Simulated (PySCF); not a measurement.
# C2H6B2O: NMR shifts, electronic excitations and K edges in gas and solvents, part 2 of 2

PySCF 2.14.0. Atoms count from 0. Earlier steps stand in the parts before.

### Step 6. TDDFT and polarisability: CAM-B3LYP/def2-SVPD in chloroform

The job: settings as JSON, then the geometry in Å.

```
{"job": {"kind": "uv", "xc": "CAM-B3LYP", "basis": "def2-SVPD", "solvent": "chloroform", "nstates": 6, "ntriplets": 0}, "charge": 0, "multiplicity": 1}
B      2.580604     0.055775    -0.019880
O      1.333679    -0.404390     0.043647
B      0.068266    -0.851467     0.094123
C     -1.077608    -0.078597    -0.608238
C     -2.341512    -0.526257    -0.558497
H      2.964511     0.819235     0.838492
H      3.289502    -0.304841    -0.933389
H     -0.145079    -1.876694     0.705841
H     -0.868661     0.848257    -1.157989
H     -3.175810    -0.007059    -1.042764
H     -2.590547    -1.447455    -0.019563
```

Level: TDDFT CAM-B3LYP/def2-SVPD, vertical, IEF-PCM chloroform (non-equilibrium linear response), core orbitals frozen in the response.

Log:

```text
coarse grid: 9152 points
cycle   1  E = -204.4233959624  dE =  4.463e-01  |g| = 5.954e-01  |ddm| = 6.166e+00
cycle   2  E = -204.3712266460  dE =  5.217e-02  |g| = 8.313e-01  |ddm| = 1.158e+00
cycle   3  E = -204.4962051514  dE = -1.250e-01  |g| = 5.456e-02  |ddm| = 6.141e-01
cycle   4  E = -204.4968194891  dE = -6.143e-04  |g| = 2.859e-02  |ddm| = 1.219e-01
cycle   5  E = -204.4970380643  dE = -2.186e-04  |g| = 2.934e-03  |ddm| = 4.573e-02
cycle   6  E = -204.4970399542  dE = -1.890e-06  |g| = 1.772e-03  |ddm| = 1.051e-02
final grid: 88272 points
cycle   7  E = -204.5443472809  dE = -2.364e-05  |g| = 3.014e-03  |ddm| = 6.455e-02
cycle   8  E = -204.5443471548  dE =  1.261e-07  |g| = 3.252e-03  |ddm| = 1.108e-02
cycle   9  E = -204.5443496905  dE = -2.536e-06  |g| = 3.126e-04  |ddm| = 4.029e-03
cycle  10  E = -204.5443497129  dE = -2.240e-08  |g| = 1.398e-04  |ddm| = 5.952e-04
cycle  11  E = -204.5443497179  dE = -4.940e-09  |g| = 3.403e-05  |ddm| = 2.812e-04
cycle  12  E = -204.5443497182  dE = -2.972e-10  |g| = 1.893e-05  |ddm| = 5.647e-05
converged SCF energy = -204.5443497182

Static polarisability (au): isotropic 73.911, principal 53.027 60.414 108.292

Singlet excitations
state   eV       nm        f      main configurations
  1   5.7432    215.9   0.00148   H-1->L 0.95
  2   5.9802    207.3   0.00002   H-2->L+1 0.51, H->L+1 0.43
  3   6.1982    200.0   0.66869   H->L 0.96
  4   7.4257    167.0   0.06663   H-2->L 0.94
  5   7.5436    164.4   0.00133   H-3->L 0.84, H-1->L+5 0.10
  6   7.6566    161.9   0.22683   H-1->L+1 0.93
```

Run time: 18 s. Hardware: 1 thread, shared host.

This run: HOMO -9.34 eV, LUMO -0.22 eV; lowest singlet 5.74 eV.

### Step 7. TDDFT and polarisability: CAM-B3LYP/def2-SVPD in tetrahydrofuran

The job, as its differences from that of step 6:

```diff
@@ -1,2 +1,2 @@
-{"job": {"kind": "uv", "xc": "CAM-B3LYP", "basis": "def2-SVPD", "solvent": "chloroform", "nstates": 6, "ntriplets": 0}, "charge": 0, "multiplicity": 1}
+{"job": {"kind": "uv", "xc": "CAM-B3LYP", "basis": "def2-SVPD", "solvent": "tetrahydrofuran", "nstates": 6, "ntriplets": 0}, "charge": 0, "multiplicity": 1}
 B      2.580604     0.055775    -0.019880
```

Level: TDDFT CAM-B3LYP/def2-SVPD, vertical, IEF-PCM tetrahydrofuran (non-equilibrium linear response), core orbitals frozen in the response.

Log:

```text
coarse grid: 9152 points
cycle   1  E = -204.4236903575  dE =  4.460e-01  |g| = 5.951e-01  |ddm| = 6.167e+00
cycle   2  E = -204.3720673830  dE =  5.162e-02  |g| = 8.295e-01  |ddm| = 1.160e+00
cycle   3  E = -204.4964033139  dE = -1.243e-01  |g| = 5.434e-02  |ddm| = 6.119e-01
cycle   4  E = -204.4970121051  dE = -6.088e-04  |g| = 2.855e-02  |ddm| = 1.212e-01
cycle   5  E = -204.4972295839  dE = -2.175e-04  |g| = 3.035e-03  |ddm| = 4.536e-02
cycle   6  E = -204.4972315723  dE = -1.988e-06  |g| = 1.811e-03  |ddm| = 1.053e-02
final grid: 88272 points
cycle   7  E = -204.5445377504  dE = -2.362e-05  |g| = 3.011e-03  |ddm| = 6.460e-02
cycle   8  E = -204.5445376249  dE =  1.255e-07  |g| = 3.249e-03  |ddm| = 1.104e-02
cycle   9  E = -204.5445401477  dE = -2.523e-06  |g| = 3.077e-04  |ddm| = 4.010e-03
cycle  10  E = -204.5445401693  dE = -2.157e-08  |g| = 1.423e-04  |ddm| = 5.858e-04
cycle  11  E = -204.5445401743  dE = -4.991e-09  |g| = 3.578e-05  |ddm| = 2.816e-04
cycle  12  E = -204.5445401746  dE = -3.340e-10  |g| = 1.880e-05  |ddm| = 5.961e-05
converged SCF energy = -204.5445401746

Static polarisability (au): isotropic 75.964, principal 54.751 62.231 110.909

Singlet excitations
state   eV       nm        f      main configurations
  1   5.7425    215.9   0.00145   H-1->L 0.95
  2   5.9855    207.1   0.00002   H-2->L+1 0.51, H->L+1 0.43
  3   6.2099    199.7   0.66105   H->L 0.96
  4   7.4368    166.7   0.06546   H-2->L 0.94
  5   7.5389    164.5   0.00136   H-3->L 0.84, H-1->L+5 0.10
  6   7.6578    161.9   0.22644   H-1->L+1 0.93
```

Wall time 19 s (1 thread, shared host).

Key values: HOMO -9.34 eV, LUMO -0.22 eV; lowest singlet 5.74 eV.

### Step 8. K-edge absorption: BHandHLYP/aug-pcX-1+pcseg-1

The job, as its differences from that of step 7:

```diff
@@ -1,2 +1,2 @@
-{"job": {"kind": "uv", "xc": "CAM-B3LYP", "basis": "def2-SVPD", "solvent": "tetrahydrofuran", "nstates": 6, "ntriplets": 0}, "charge": 0, "multiplicity": 1}
+{"job": {"kind": "xas", "xc": "BHandHLYP", "basis": {"default": "aug-pcX-1", "H": "pcseg-1"}}, "charge": 0, "multiplicity": 1}
 B      2.580604     0.055775    -0.019880
```

With the program's defaults for keys left out, this is: core-valence-separated TDA BHandHLYP/aug-pcX-1 H:pcseg-1, K edges, non-relativistic, gas phase.

Log:

```text
coarse grid: 9152 points
cycle   1  E = -204.5568531449  dE =  4.581e-01  |g| = 5.710e-01  |ddm| = 3.439e+00
cycle   2  E = -204.5359085876  dE =  2.094e-02  |g| = 7.046e-01  |ddm| = 8.072e-01
cycle   3  E = -204.6211465138  dE = -8.524e-02  |g| = 5.685e-02  |ddm| = 4.107e-01
cycle   4  E = -204.6217388785  dE = -5.924e-04  |g| = 2.777e-02  |ddm| = 7.697e-02
cycle   5  E = -204.6219363916  dE = -1.975e-04  |g| = 1.918e-03  |ddm| = 2.951e-02
cycle   6  E = -204.6219372474  dE = -8.557e-07  |g| = 1.290e-03  |ddm| = 3.423e-03
final grid: 88272 points
cycle   7  E = -204.6589625682  dE = -6.692e-05  |g| = 2.888e-03  |ddm| = 2.742e-02
cycle   8  E = -204.6589626301  dE = -6.191e-08  |g| = 2.490e-03  |ddm| = 4.706e-03
cycle   9  E = -204.6589641076  dE = -1.477e-06  |g| = 4.438e-04  |ddm| = 2.418e-03
cycle  10  E = -204.6589641495  dE = -4.190e-08  |g| = 1.964e-04  |ddm| = 5.292e-04
cycle  11  E = -204.6589641590  dE = -9.506e-09  |g| = 1.584e-05  |ddm| = 1.663e-04
cycle  12  E = -204.6589641591  dE = -9.720e-11  |g| = 1.467e-05  |ddm| = 2.543e-05
converged SCF energy = -204.6589641591

B K edge
   eV          f      from atoms
  187.223   0.08591   B0
  187.291   0.07756   B2
  190.950   0.00327   B0
  191.055   0.00447   B2
  191.736   0.00693   B2
  191.886   0.00885   B0
  191.974   0.00631   B2
  192.426   0.00231   B2
  192.433   0.00015   B0
  192.434   0.00497   B2
  192.630   0.01599   B0
  192.759   0.00846   B0

C K edge
   eV          f      from atoms
  281.777   0.04480   C3
  281.865   0.06398   C4
  285.184   0.01985   C3
  285.406   0.01487   C3
  286.014   0.00200   C3
  286.139   0.00913   C4
  286.539   0.00100   C3
  286.643   0.02353   C4
  286.789   0.00092   C3
  287.172   0.00002   C3
  287.236   0.00041   C4
  287.364   0.00417   C4

O K edge
   eV          f      from atoms
  531.563   0.02378   O1
  531.676   0.02013   O1
  534.685   0.00002   O1
  535.380   0.00047   O1
  535.512   0.00008   O1
  535.562   0.00084   O1
  535.654   0.00043   O1
  535.893   0.00126   O1
```

Run time: 18 s. Hardware: 1 thread, shared host.

### Step 9. Side by side: NMR shifts

Shifts (ppm) of some atoms, chosen among heavy atoms and hydrogens apart, with basis size and wall time:

```
                             run     C4     C3    H9   H10    B0    B2     O1  functions   time
     PBE0/pcSseg-1 in chloroform  160.7  148.2  7.00  6.86  42.4  39.2  330.9        115   12 s
PBE0/pcSseg-1 in tetrahydrofuran  161.1  148.3  7.03  6.88  42.4  39.3  331.6        115  9.9 s
```

The continuum's effect on the ground state:

```
        solvent     ε  polarisation energy (Eh)  μ (D)
     chloroform  4.71                   -0.0014   1.32
tetrahydrofuran  7.43                   -0.0016   1.35
```

### Step 10. Side by side: electronic excitations

Excitations and ground-state properties, with basis size and wall time:

```
                                   run  lowest singlet (eV)  brightest (eV)      f  gap (eV)  α (Å³)  μ (D)  functions  time
                   CAM-B3LYP/def2-SVPD                 5.75            6.37  0.572      9.11    9.14   1.10        151  22 s
     CAM-B3LYP/def2-SVPD in chloroform                 5.74            6.20  0.669      9.12   10.95   1.30        151  18 s
CAM-B3LYP/def2-SVPD in tetrahydrofuran                 5.74            6.21  0.661      9.12   11.26   1.33        151  19 s
```

The continuum's effect on the ground state:

```
        solvent     ε  polarisation energy (Eh)  μ (D)
     chloroform  4.71                   -0.0013   1.30
tetrahydrofuran  7.43                   -0.0016   1.33
```

### Step 11. Summary of results

The summary covers parts 1 to 2.

```
                                                                          quantity                                                  value
                                                                       point group                                                     Cs
                                              rotational constants (main isotopes)                                  29.63, 2.24, 2.12 GHz
                                13C shifts against TMS (PBE0/pcSseg-1, chloroform)                                       160.7, 148.2 ppm
1H shifts against TMS (PBE0/pcSseg-1, chloroform, means over atoms taken as alike)                       7.00, 6.86, 6.53, 5.41, 5.27 ppm
                           11B shifts against BF3·OEt2 (PBE0/pcSseg-1, chloroform)                                         42.4, 39.2 ppm
                                17O shifts against H2O (PBE0/pcSseg-1, chloroform)                                              330.9 ppm
                                              lowest singlet (CAM-B3LYP/def2-SVPD)                            5.75 eV (216 nm), f = 0.001
                                          brightest single state of those computed                            state 3, 6.37 eV, f = 0.572
                                                                          B K edge  first line 187.22 eV, strongest 187.22 eV (f = 0.086)
                                                                          C K edge  first line 281.78 eV, strongest 281.87 eV (f = 0.064)
                                                                          O K edge  first line 531.56 eV, strongest 531.56 eV (f = 0.024)
                                                          range of the shift of O1                                     330.9 to 331.6 ppm
                                                       range of the lowest singlet                                        5.74 to 5.75 eV
```

Relaxing lowered the energy by 0.144 eV in 6 steps; the close pair that moved most is O1–B2, from 1.303 to 1.343 Å. No frequency check was run at this level, so the end point may be a saddle. C4 (terminal =CH2 carbon) lies farthest downfield among carbon, at 160.7 ppm; the olefinic region. At PBE0/pcSseg-1: The largest span, 271 ppm, is at C4, where the paramagnetic term is -229 ppm. The first singlet state (HOMO−1→LUMO 0.94) lies at 5.75 eV and is weak; of the 6 states computed, the strongest absorption comes from state 3 at 6.37 eV (the last state computed is bright too, and its partners may lie past the list). At the B edge the strongest single line lifts a 1s electron of B0 into several orbitals, led by LUMO+1 (weight 0.63), and it is the first line. At the C edge the strongest single line lifts a 1s electron of C4 into LUMO (weight 0.80), 0.1 eV above the first line. At the O edge the strongest single line lifts a 1s electron of O1 into LUMO+1 (weight 0.76), and it is the first line. Absolute edge energies from this method are off by several eV; spacings are better. In ppm, O1 moves most: its shift spreads over 0.6 ppm, from 330.9 (PBE0/pcSseg-1 in chloroform) to 331.6 (PBE0/pcSseg-1 in tetrahydrofuran). Most of that comes from the computed reference, not from the atom's own shielding. The continuum holds electrostatics alone: no hydrogen bonds to the solvent, and the gas-phase geometry is kept.
